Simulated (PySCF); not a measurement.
# CH₅ClOSi: core binding energies at several levels of theory, part 2 of 3

PySCF 2.14.0. Atoms count from 0. The steps go on from the part before.

## Step 6: X-ray photoelectron lines: PBE, X2C

Job settings and geometry (Å):

```
{"job": {"kind": "xps", "xc": "PBE"}, "charge": 0, "multiplicity": 1}
C     -0.023549     2.515078    -1.122275
O      1.289343     2.889105    -1.440053
Si     2.649250     2.159852    -0.854116
Cl     4.245643     3.082384    -1.754275
H     -0.251586     1.486359    -1.456025
H     -0.223108     2.577961    -0.036831
H     -0.715582     3.199696    -1.634144
H      2.676588     0.712662    -1.209050
H      2.767968     2.343611     0.619681
```

Level: delta-SCF UKS PBE, pcX-2 on the ionised atom, pcseg-1 elsewhere, spin-free X2C.

The log of the run:

```text
ground state, core basis on atom 0 (C), 120 functions
  cycle   1  E = -867.36669896  |g| = 6.87e-01
  cycle   2  E = -866.90775272  |g| = 1.64e+00
  cycle   3  E = -867.45955115  |g| = 1.40e-01
  cycle   4  E = -867.46327775  |g| = 7.42e-02
  cycle   5  E = -867.46478640  |g| = 1.52e-02
  cycle   6  E = -867.46485297  |g| = 2.69e-03
  cycle   7  E = -867.46485333  |g| = 6.26e-04
  cycle   8  E = -867.46485387  |g| = 2.29e-04
  E(ground) = -867.46470124 Eh
hole in C 1s of atom 0
  cycle   1  E = -856.19744031  |g| = 1.51e+00
  cycle   2  E = -853.02236601  |g| = 2.63e+00
  cycle   3  E = -856.24651286  |g| = 1.02e+00
  cycle   4  E = -856.64093358  |g| = 5.10e-01
  cycle   5  E = -856.72653457  |g| = 1.69e-01
  cycle   6  E = -856.73700139  |g| = 6.01e-02
  cycle   7  E = -856.73930092  |g| = 1.30e-02
  cycle   8  E = -856.73940839  |g| = 2.88e-03
  cycle   9  E = -856.73941494  |g| = 4.48e-04
  E(ion) = -856.73913406 Eh   <S^2> = 0.7616   hole on atom = 1.000   binding energy = 291.858 eV
ground state, core basis on atom 1 (O), 120 functions
  cycle   1  E = -867.49515246  |g| = 1.15e-01
  cycle   2  E = -867.49438619  |g| = 7.56e-02
  cycle   3  E = -867.49409609  |g| = 8.66e-02
  cycle   4  E = -867.49538447  |g| = 4.90e-03
  cycle   5  E = -867.49539010  |g| = 1.13e-03
  cycle   6  E = -867.49539090  |g| = 1.68e-04
  E(ground) = -867.49532208 Eh
hole in O 1s of atom 1
  cycle   1  E = -846.91647194  |g| = 2.25e+00
  cycle   2  E = -845.97522245  |g| = 2.53e+00
  cycle   3  E = -847.64184362  |g| = 4.87e-01
  cycle   4  E = -847.68497601  |g| = 2.94e-01
  cycle   5  E = -847.73735398  |g| = 8.05e-02
  cycle   6  E = -847.74096641  |g| = 8.99e-03
  cycle   7  E = -847.74100746  |g| = 2.13e-03
  cycle   8  E = -847.74101015  |g| = 3.86e-04
  E(ion) = -847.74105325 Eh   <S^2> = 0.7565   hole on atom = 1.000   binding energy = 537.541 eV
ground state, core basis on atom 2 (Si), 131 functions
  cycle   1  E = -867.53925098  |g| = 2.76e-01
  cycle   2  E = -867.53737062  |g| = 1.27e-01
  cycle   3  E = -867.53491631  |g| = 1.67e-01
  cycle   4  E = -867.54010266  |g| = 2.30e-02
  cycle   5  E = -867.54019774  |g| = 4.51e-03
  cycle   6  E = -867.54020268  |g| = 5.91e-04
  cycle   7  E = -867.54020300  |g| = 1.67e-04
  E(ground) = -867.54014787 Eh
hole in Si 1s of atom 2
  cycle   1  E = -798.66245221  |g| = 4.42e+00
  cycle   2  E = -798.03892885  |g| = 2.61e+00
  cycle   3  E = -798.81918694  |g| = 1.22e+00
  cycle   4  E = -799.60187911  |g| = 5.43e-01
  cycle   5  E = -799.69849514  |g| = 3.11e-01
  cycle   6  E = -799.73689341  |g| = 8.71e-02
  cycle   7  E = -799.74016761  |g| = 2.25e-02
  cycle   8  E = -799.74052670  |g| = 5.24e-03
  cycle   9  E = -799.74054020  |g| = 1.31e-03
  cycle  10  E = -799.74054063  |g| = 4.41e-04
  E(ion) = -799.74053375 Eh   <S^2> = 0.7514   hole on atom = 1.000   binding energy = 1844.921 eV
hole in Si 2p of atom 2
  cycle   1  E = -863.25599932  |g| = 1.24e+00
  cycle   2  E = -862.70097395  |g| = 1.51e+00
  cycle   3  E = -863.43203989  |g| = 5.02e-01
  cycle   4  E = -863.56828980  |g| = 1.76e-01
  cycle   5  E = -863.57447006  |g| = 1.25e-01
  cycle   6  E = -863.58135815  |g| = 2.17e-02
  cycle   7  E = -863.58162150  |g| = 4.05e-03
  cycle   8  E = -863.58163155  |g| = 1.38e-03
  cycle   9  E = -863.58163277  |g| = 3.61e-04
  E(ion) = -863.58160453 Eh   <S^2> = 0.7517   hole on atom = 1.002   binding energy = 107.717 eV
  2p3/2 = 107.566 eV   2p1/2 = 108.195 eV
ground state, core basis on atom 3 (Cl), 131 functions
  cycle   1  E = -867.65081633  |g| = 4.13e-01
  cycle   2  E = -867.65072879  |g| = 6.01e-02
  cycle   3  E = -867.65009440  |g| = 7.62e-02
  cycle   4  E = -867.65126297  |g| = 2.14e-02
  cycle   5  E = -867.65133991  |g| = 5.90e-03
  cycle   6  E = -867.65134454  |g| = 9.79e-04
  cycle   7  E = -867.65134597  |g| = 1.34e-04
  E(ground) = -867.65095963 Eh
hole in Cl 1s of atom 3
  cycle   1  E = -762.61141628  |g| = 5.56e+00
  cycle   2  E = -761.66860293  |g| = 2.67e+00
  cycle   3  E = -757.07261691  |g| = 3.04e+00
  cycle   4  E = -763.81535058  |g| = 3.09e-01
  cycle   5  E = -763.82817456  |g| = 2.67e-01
  cycle   6  E = -763.86252233  |g| = 6.58e-02
  cycle   7  E = -763.86376747  |g| = 2.95e-02
  cycle   8  E = -763.86414809  |g| = 5.05e-03
  cycle   9  E = -763.86415694  |g| = 1.46e-03
  cycle  10  E = -763.86415915  |g| = 3.87e-04
  E(ion) = -763.86375698 Eh   <S^2> = 0.7509   hole on atom = 1.000   binding energy = 2824.194 eV
hole in Cl 2p of atom 3
  cycle   1  E = -859.62977515  |g| = 1.67e+00
  cycle   2  E = -859.33741756  |g| = 1.48e+00
  cycle   3  E = -859.98354020  |g| = 4.75e-01
  cycle   4  E = -860.06051141  |g| = 2.77e-01
  cycle   5  E = -860.08674542  |g| = 8.30e-02
  cycle   6  E = -860.08994711  |g| = 2.28e-02
  cycle   7  E = -860.09017408  |g| = 4.43e-03
  cycle   8  E = -860.09018390  |g| = 7.76e-04
  cycle   9  E = -860.09018558  |g| = 1.80e-04
  E(ion) = -860.08972308 Eh   <S^2> = 0.7513   hole on atom = 1.001   binding energy = 205.752 eV
  2p3/2 = 205.084 eV   2p1/2 = 206.744 eV
```

Wall time 12 s (1 thread of Arm Neoverse V2, shared host); peak memory 0.47 GiB.

Binding energies by hole, beside the orbital energy of the ground state; the difference holds orbital relaxation and, for a density functional, its self-interaction error:

```
       hole  stands for                   environment  ΔSCF (eV; 2p as the shell's mean)  −ε (eV)   ⟨S²⟩
  C1s on C0          C0     methyl carbon bonded to O                             291.86    270.7  0.762
  O1s on O1          O1        oxygen bonded to C, Si                             537.54    511.0  0.757
Si1s on Si2         Si2  silicon bonded to Cl, O, 2 H                            1844.92   1784.9  0.751
Si2p on Si2         Si2  silicon bonded to Cl, O, 2 H                             107.78     95.4  0.752
Cl1s on Cl3         Cl3         chlorine bonded to Si                            2824.19   2748.4  0.751
Cl2p on Cl3         Cl3         chlorine bonded to Si                             205.64    190.1  0.751
```

With the spin-orbit splitting: Si2 2p3/2 107.57, 2p1/2 108.20 eV; Cl3 2p3/2 205.08, 2p1/2 206.74 eV. The table gives each 2p level as the mean over the whole 2p shell (two parts 2p3/2, one part 2p1/2), which differs a little from the single hole in the log.

## Step 7: Core-electron binding energies: HF, X2C

Same as in step 6 but for these lines:

```diff
@@ -1,2 +1,2 @@
-{"job": {"kind": "xps", "xc": "PBE"}, "charge": 0, "multiplicity": 1}
+{"job": {"kind": "xps", "xc": "HF"}, "charge": 0, "multiplicity": 1}
 C     -0.023549     2.515078    -1.122275
```

Level: delta-SCF UKS HF, pcX-2 on the ionised atom, pcseg-1 elsewhere, spin-free X2C.

The log of the run:

```text
ground state, core basis on atom 0 (C), 120 functions
  cycle   1  E = -865.88411271  |g| = 5.38e-01
  cycle   2  E = -865.94413632  |g| = 2.89e-01
  cycle   3  E = -865.96047598  |g| = 5.69e-02
  cycle   4  E = -865.96133644  |g| = 1.50e-02
  cycle   5  E = -865.96141148  |g| = 2.30e-03
  cycle   6  E = -865.96141463  |g| = 6.15e-04
  cycle   7  E = -865.96141489  |g| = 1.86e-04
  E(ground) = -865.96141489 Eh
hole in C 1s of atom 0
  cycle   1  E = -854.65969558  |g| = 1.48e+00
  cycle   2  E = -855.01567620  |g| = 7.48e-01
  cycle   3  E = -855.19164071  |g| = 1.19e-01
  cycle   4  E = -855.19705730  |g| = 3.71e-02
  cycle   5  E = -855.19784732  |g| = 1.81e-02
  cycle   6  E = -855.19841311  |g| = 1.08e-02
  cycle   7  E = -855.19874752  |g| = 3.60e-03
  cycle   8  E = -855.19878133  |g| = 1.24e-03
  cycle   9  E = -855.19878427  |g| = 5.94e-04
  cycle  10  E = -855.19878500  |g| = 2.73e-04
  E(ion) = -855.19878500 Eh   <S^2> = 0.7934   hole on atom = 1.000   binding energy = 292.866 eV
ground state, core basis on atom 1 (O), 120 functions
  cycle   1  E = -865.99720429  |g| = 3.96e-02
  cycle   2  E = -865.99735402  |g| = 9.08e-03
  cycle   3  E = -865.99736600  |g| = 5.24e-03
  cycle   4  E = -865.99737044  |g| = 5.62e-04
  cycle   5  E = -865.99737059  |g| = 2.18e-04
  E(ground) = -865.99737059 Eh
hole in O 1s of atom 1
  cycle   1  E = -845.41682432  |g| = 2.21e+00
  cycle   2  E = -845.93840465  |g| = 1.17e+00
  cycle   3  E = -846.23095906  |g| = 1.05e-01
  cycle   4  E = -846.23406476  |g| = 2.02e-02
  cycle   5  E = -846.23439787  |g| = 1.02e-02
  cycle   6  E = -846.23451187  |g| = 3.49e-03
  cycle   7  E = -846.23452764  |g| = 9.00e-04
  cycle   8  E = -846.23452861  |g| = 2.93e-04
  E(ion) = -846.23452861 Eh   <S^2> = 0.7683   hole on atom = 1.000   binding energy = 537.774 eV
ground state, core basis on atom 2 (Si), 131 functions
  cycle   1  E = -866.03952597  |g| = 8.57e-02
  cycle   2  E = -866.03999533  |g| = 3.07e-02
  cycle   3  E = -866.04013553  |g| = 1.13e-02
  cycle   4  E = -866.04015981  |g| = 1.09e-03
  cycle   5  E = -866.04016037  |g| = 4.01e-04
  E(ground) = -866.04016037 Eh
hole in Si 1s of atom 2
  cycle   1  E = -797.03258393  |g| = 4.32e+00
  cycle   2  E = -797.94486152  |g| = 1.03e+00
  cycle   3  E = -798.06242405  |g| = 1.42e-01
  cycle   4  E = -798.06997100  |g| = 4.87e-02
  cycle   5  E = -798.07105333  |g| = 9.83e-03
  cycle   6  E = -798.07112348  |g| = 4.42e-03
  cycle   7  E = -798.07115005  |g| = 1.75e-03
  cycle   8  E = -798.07115765  |g| = 7.32e-04
  cycle   9  E = -798.07115906  |g| = 3.47e-04
  E(ion) = -798.07115906 Eh   <S^2> = 0.7544   hole on atom = 1.000   binding energy = 1849.531 eV
hole in Si 2p of atom 2
  cycle   1  E = -861.75018439  |g| = 1.21e+00
  cycle   2  E = -862.01467081  |g| = 4.33e-01
  cycle   3  E = -862.05991032  |g| = 6.14e-02
  cycle   4  E = -862.06171765  |g| = 2.23e-02
  cycle   5  E = -862.06204641  |g| = 8.47e-03
  cycle   6  E = -862.06212838  |g| = 4.69e-03
  cycle   7  E = -862.06217723  |g| = 2.02e-03
  cycle   8  E = -862.06218925  |g| = 7.50e-04
  cycle   9  E = -862.06219077  |g| = 2.63e-04
  E(ion) = -862.06219077 Eh   <S^2> = 0.7608   hole on atom = 1.002   binding energy = 108.246 eV
  2p3/2 = 108.025 eV   2p1/2 = 108.620 eV
ground state, core basis on atom 3 (Cl), 131 functions
  cycle   1  E = -866.14525325  |g| = 1.15e-01
  cycle   2  E = -866.14546802  |g| = 9.88e-03
  cycle   3  E = -866.14547997  |g| = 3.21e-03
  cycle   4  E = -866.14548213  |g| = 1.16e-03
  cycle   5  E = -866.14548258  |g| = 4.22e-04
  E(ground) = -866.14548258 Eh
hole in Cl 1s of atom 3
  cycle   1  E = -760.94369696  |g| = 5.42e+00
  cycle   2  E = -762.04639902  |g| = 1.14e+00
  cycle   3  E = -762.15503888  |g| = 9.86e-02
  cycle   4  E = -762.15663644  |g| = 1.27e-02
  cycle   5  E = -762.15669339  |g| = 4.58e-03
  cycle   6  E = -762.15670402  |g| = 1.77e-03
  cycle   7  E = -762.15670648  |g| = 5.72e-04
  cycle   8  E = -762.15670688  |g| = 1.78e-04
  E(ion) = -762.15670688 Eh   <S^2> = 0.7526   hole on atom = 1.000   binding energy = 2829.679 eV
hole in Cl 2p of atom 3
  cycle   1  E = -858.12433485  |g| = 1.63e+00
  cycle   2  E = -858.52715792  |g| = 5.47e-01
  cycle   3  E = -858.56936344  |g| = 2.76e-02
  cycle   4  E = -858.56977514  |g| = 9.72e-03
  cycle   5  E = -858.56985085  |g| = 5.19e-03
  cycle   6  E = -858.56987503  |g| = 2.17e-03
  cycle   7  E = -858.56988129  |g| = 7.03e-04
  cycle   8  E = -858.56988202  |g| = 2.69e-04
  E(ion) = -858.56988202 Eh   <S^2> = 0.7580   hole on atom = 1.001   binding energy = 206.143 eV
  2p3/2 = 205.589 eV   2p1/2 = 207.194 eV
```

Wall time 13 s (1 thread of Arm Neoverse V2, shared host); peak memory 0.47 GiB.

The holes in one table. −ε is the ground-state orbital energy:

```
       hole  stands for                   environment  ΔSCF (eV; 2p as the shell's mean)  −ε (eV)   ⟨S²⟩
  C1s on C0          C0     methyl carbon bonded to O                             292.87    307.5  0.793
  O1s on O1          O1        oxygen bonded to C, Si                             537.77    560.0  0.768
Si1s on Si2         Si2  silicon bonded to Cl, O, 2 H                            1849.53   1877.8  0.754
Si2p on Si2         Si2  silicon bonded to Cl, O, 2 H                             108.22    116.7  0.761
Cl1s on Cl3         Cl3         chlorine bonded to Si                            2829.68   2862.7  0.753
Cl2p on Cl3         Cl3         chlorine bonded to Si                             206.12    218.2  0.758
```

With the spin-orbit splitting: Si2 2p3/2 108.03, 2p1/2 108.62 eV; Cl3 2p3/2 205.59, 2p1/2 207.19 eV. The table gives each 2p level as the mean over the whole 2p shell (two parts 2p3/2, one part 2p1/2), which differs a little from the single hole in the log.

## Step 8: Core holes by ΔSCF: SCAN, X2C

Same as in step 7 but for these lines:

```diff
@@ -1,2 +1,2 @@
-{"job": {"kind": "xps", "xc": "HF"}, "charge": 0, "multiplicity": 1}
+{"job": {"kind": "xps", "basis": "pcX-1"}, "charge": 0, "multiplicity": 1}
 C     -0.023549     2.515078    -1.122275
```

With the program's defaults for keys left out, this is: delta-SCF UKS SCAN, pcX-1 on the ionised atom, pcseg-1 elsewhere, spin-free X2C.

The log of the run:

```text
ground state, core basis on atom 0 (C), 99 functions
  cycle   1  E = -867.83269485  |g| = 6.28e-01
  cycle   2  E = -867.60019478  |g| = 1.24e+00
  cycle   3  E = -867.91112438  |g| = 1.07e-01
  cycle   4  E = -867.91340007  |g| = 4.56e-02
  cycle   5  E = -867.91401899  |g| = 8.89e-03
  cycle   6  E = -867.91403864  |g| = 1.90e-03
  cycle   7  E = -867.91404115  |g| = 6.13e-04
  cycle   8  E = -867.91404211  |g| = 2.02e-04
  E(ground) = -867.95441868 Eh
hole in C 1s of atom 0
  cycle   1  E = -856.60999857  |g| = 1.49e+00
  cycle   2  E = -853.83451655  |g| = 2.40e+00
  cycle   3  E = -856.71595528  |g| = 9.51e-01
  cycle   4  E = -857.07784071  |g| = 4.34e-01
  cycle   5  E = -857.14369593  |g| = 1.44e-01
  cycle   6  E = -857.15116845  |g| = 4.47e-02
  cycle   7  E = -857.15243009  |g| = 1.07e-02
  cycle   8  E = -857.15250790  |g| = 3.82e-03
  cycle   9  E = -857.15251818  |g| = 1.34e-03
  cycle  10  E = -857.15252179  |g| = 4.97e-04
  E(ion) = -857.19178860 Eh   <S^2> = 0.7711   hole on atom = 1.000   binding energy = 292.866 eV
ground state, core basis on atom 1 (O), 99 functions
  cycle   1  E = -867.91673150  |g| = 4.11e-02
  cycle   2  E = -867.91648286  |g| = 4.80e-02
  cycle   3  E = -867.91707615  |g| = 6.92e-03
  cycle   4  E = -867.91707698  |g| = 6.49e-03
  cycle   5  E = -867.91708243  |g| = 3.57e-04
  E(ground) = -867.95525220 Eh
hole in O 1s of atom 1
  cycle   1  E = -847.30932827  |g| = 2.22e+00
  cycle   2  E = -846.77681516  |g| = 2.21e+00
  cycle   3  E = -848.05368455  |g| = 4.38e-01
  cycle   4  E = -848.10478054  |g| = 1.62e-01
  cycle   5  E = -848.12007553  |g| = 5.23e-02
  cycle   6  E = -848.12179346  |g| = 7.46e-03
  cycle   7  E = -848.12181832  |g| = 2.76e-03
  cycle   8  E = -848.12182131  |g| = 8.29e-04
  cycle   9  E = -848.12182279  |g| = 2.66e-04
  E(ion) = -848.16036356 Eh   <S^2> = 0.7611   hole on atom = 1.000   binding energy = 538.646 eV
ground state, core basis on atom 2 (Si), 111 functions
  cycle   1  E = -868.01235527  |g| = 1.84e-01
  cycle   2  E = -868.01242923  |g| = 3.86e-02
  cycle   3  E = -868.01236790  |g| = 3.22e-02
  cycle   4  E = -868.01249433  |g| = 1.42e-02
  cycle   5  E = -868.01253021  |g| = 7.97e-04
  cycle   6  E = -868.01253215  |g| = 1.66e-04
  E(ground) = -868.01204638 Eh
hole in Si 1s of atom 2
  cycle   1  E = -799.02648132  |g| = 4.35e+00
  cycle   2  E = -798.95758152  |g| = 2.21e+00
  cycle   3  E = -799.51830929  |g| = 9.56e-01
  cycle   4  E = -800.00963091  |g| = 3.66e-01
  cycle   5  E = -800.05928473  |g| = 1.83e-01
  cycle   6  E = -800.07207449  |g| = 5.55e-02
  cycle   7  E = -800.07349953  |g| = 1.20e-02
  cycle   8  E = -800.07360377  |g| = 3.19e-03
  cycle   9  E = -800.07361018  |g| = 1.03e-03
  cycle  10  E = -800.07361096  |g| = 3.01e-04
  E(ion) = -800.07865282 Eh   <S^2> = 0.7522   hole on atom = 1.000   binding energy = 1848.562 eV
hole in Si 2p of atom 2
  cycle   1  E = -863.68940844  |g| = 1.23e+00
  cycle   2  E = -863.44283340  |g| = 1.20e+00
  cycle   3  E = -863.90924750  |g| = 4.01e-01
  cycle   4  E = -863.99981801  |g| = 1.22e-01
  cycle   5  E = -864.00296205  |g| = 8.29e-02
  cycle   6  E = -864.00598092  |g| = 1.36e-02
  cycle   7  E = -864.00608111  |g| = 3.33e-03
  cycle   8  E = -864.00608952  |g| = 1.20e-03
  cycle   9  E = -864.00608998  |g| = 2.51e-04
  E(ion) = -864.01416837 Eh   <S^2> = 0.7517   hole on atom = 1.003   binding energy = 108.788 eV
  2p3/2 = 108.636 eV   2p1/2 = 109.263 eV
ground state, core basis on atom 3 (Cl), 111 functions
  cycle   1  E = -868.09448764  |g| = 3.14e-01
  cycle   2  E = -868.09437924  |g| = 5.43e-02
  cycle   3  E = -868.09392646  |g| = 7.14e-02
  cycle   4  E = -868.09513136  |g| = 9.77e-03
  cycle   5  E = -868.09514256  |g| = 5.89e-03
  cycle   6  E = -868.09514805  |g| = 6.33e-04
  cycle   7  E = -868.09514955  |g| = 1.00e-04
  E(ground) = -868.12034715 Eh
hole in Cl 1s of atom 3
  cycle   1  E = -762.89592348  |g| = 5.47e+00
  cycle   2  E = -763.59034757  |g| = 2.03e+00
  cycle   3  E = -764.01847826  |g| = 5.52e-01
  cycle   4  E = -764.11537730  |g| = 2.05e-01
  cycle   5  E = -764.12743435  |g| = 1.18e-01
  cycle   6  E = -764.13260436  |g| = 2.21e-02
  cycle   7  E = -764.13274296  |g| = 9.89e-03
  cycle   8  E = -764.13279136  |g| = 1.97e-03
  cycle   9  E = -764.13279308  |g| = 6.16e-04
  cycle  10  E = -764.13279227  |g| = 9.00e-05
  E(ion) = -764.16644261 Eh   <S^2> = 0.7521   hole on atom = 1.000   binding energy = 2828.730 eV
hole in Cl 2p of atom 3
  cycle   1  E = -860.03034205  |g| = 1.70e+00
  cycle   2  E = -860.18873989  |g| = 1.11e+00
  cycle   3  E = -860.47572650  |g| = 1.37e-01
  cycle   4  E = -860.47889209  |g| = 1.20e-01
  cycle   5  E = -860.48424012  |g| = 3.52e-02
  cycle   6  E = -860.48476389  |g| = 6.93e-03
  cycle   7  E = -860.48478565  |g| = 2.53e-03
  cycle   8  E = -860.48478890  |g| = 4.23e-04
  E(ion) = -860.51972078 Eh   <S^2> = 0.7516   hole on atom = 1.001   binding energy = 206.824 eV
  2p3/2 = 206.227 eV   2p1/2 = 207.869 eV
```

It took 14 s on 1 thread of Arm Neoverse V2, shared host; peak memory 0.47 GiB.

The holes in one table. −ε is the ground-state orbital energy:

```
       hole  stands for                   environment  ΔSCF (eV; 2p as the shell's mean)  −ε (eV)   ⟨S²⟩
  C1s on C0          C0     methyl carbon bonded to O                             292.87    275.2  0.771
  O1s on O1          O1        oxygen bonded to C, Si                             538.65    516.7  0.761
Si1s on Si2         Si2  silicon bonded to Cl, O, 2 H                            1848.56   1795.0  0.752
Si2p on Si2         Si2  silicon bonded to Cl, O, 2 H                             108.85     97.8  0.752
Cl1s on Cl3         Cl3         chlorine bonded to Si                            2828.73   2763.7  0.752
Cl2p on Cl3         Cl3         chlorine bonded to Si                             206.77    193.4  0.752
```

With the spin-orbit splitting: Si2 2p3/2 108.64, 2p1/2 109.26 eV; Cl3 2p3/2 206.23, 2p1/2 207.87 eV. The table gives each 2p level as the mean over the whole 2p shell (two parts 2p3/2, one part 2p1/2), which differs a little from the single hole in the log.

(Continued in part 3 of 3.)
